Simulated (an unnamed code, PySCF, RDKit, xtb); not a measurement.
**C2H7BrSi: from the formula to a structure**

Given the formula C2H7BrSi and nothing else, which arrangement of the atoms is the most stable in the gas at 298.15 K, and what are its properties?

Plan: many cheap relaxations first (GFN2-xTB), then density-functional screening, relaxation at PBE0-D3(BJ)/def2-SVP, vibrations and a final energy. The numbers are computed, not measured.

7 further runs of the same task are left out: 7 set aside as unsound or not needed.

## Step 1: Possible bonding patterns

A program enumerates the bonding patterns with one Lewis structure each (two rings at most, one unusual centre or charged pair), with their diastereomers. O–O, O–halogen and N–halogen bonds and N–N–N chains are not drawn. That gives 5 candidates.

| label | SMILES | spin |
| --- | --- | --- |
| c027 | C[SiH](C)Br | singlet |
| c129 | C[C@H]([SiH3])Br | singlet |
| c368 | C[SiH2]CBr | singlet |
| c864 | [SiH3]CCBr | singlet |
| c907 | CC[SiH2]Br | singlet |

Candidates are built by distance geometry, with a force field where one applies, in up to four conformers (letters a to d). 9 starts with atoms placed at random are added, to find patterns that the rules miss.

**Question.** With final energies at CCSD(T)/def2-SVP + MP2/def2-TZVPP - MP2/def2-SVP, which structure will this search put lowest in free energy, and by what margin?

| quantity | value |
| --- | --- |
| lowest structure found | C[SiH](C)Br, singlet, Cs |
| next finalist | CC[SiH2]Br, singlet, 13.5 kcal/mol higher in G |
| share at equilibrium, among the finalists | 100.0 % |
| harmonic wavenumbers, lowest and highest (PBE0-D3(BJ)/def2-SVP) | 163 and 3177 cm⁻¹ |
| rotational constants, same geometry | 0.1773, 0.06589, 0.05249 cm⁻¹ |
| dipole moment (PBE0/def2-TZVPD) | 2.28 D |
| HOMO energy (PBE0/def2-TZVPD) | -8.10 eV |
| LUMO energy (PBE0/def2-TZVPD) | 0.16 eV |
| HOMO–LUMO gap (PBE0/def2-TZVPD) | 8.26 eV |
| lowest excitation (TD-CAM-B3LYP/def2-SVPD) | 7.08 eV (f = 0.026) |
| strongest of the states computed, same level | 7.80 eV (f = 0.086) |
| lowest triplet excitation, same level, Tamm-Dancoff | 6.65 eV |
| vertical ionisation energy | 10.17 eV |
| vertical electron affinity | -0.95 eV (unbound: the value depends on the basis) |
| vertical triplet less singlet | +6.64 eV |

The lowest structure found is `C[SiH](C)Br`. The margin of 13.5 kcal/mol over the next finalist is beyond the usual error of the last level; it says nothing of structures that weren't ranked. HF/STO-3G, r2SCAN-D4/def2-SVP, PBE0-D3(BJ)/def2-SVP, HF/def2-SVP and MP2/def2-SVP already put its bonding pattern lowest among the structures in one piece; GFN2-xTB favours the singlet CC[SiH2]Br. The search is not exhaustive (a finite list of starts, one conformer a finalist), so a lower isomer can't be ruled out. Patterns outside the rules of the enumeration were met only by chance.
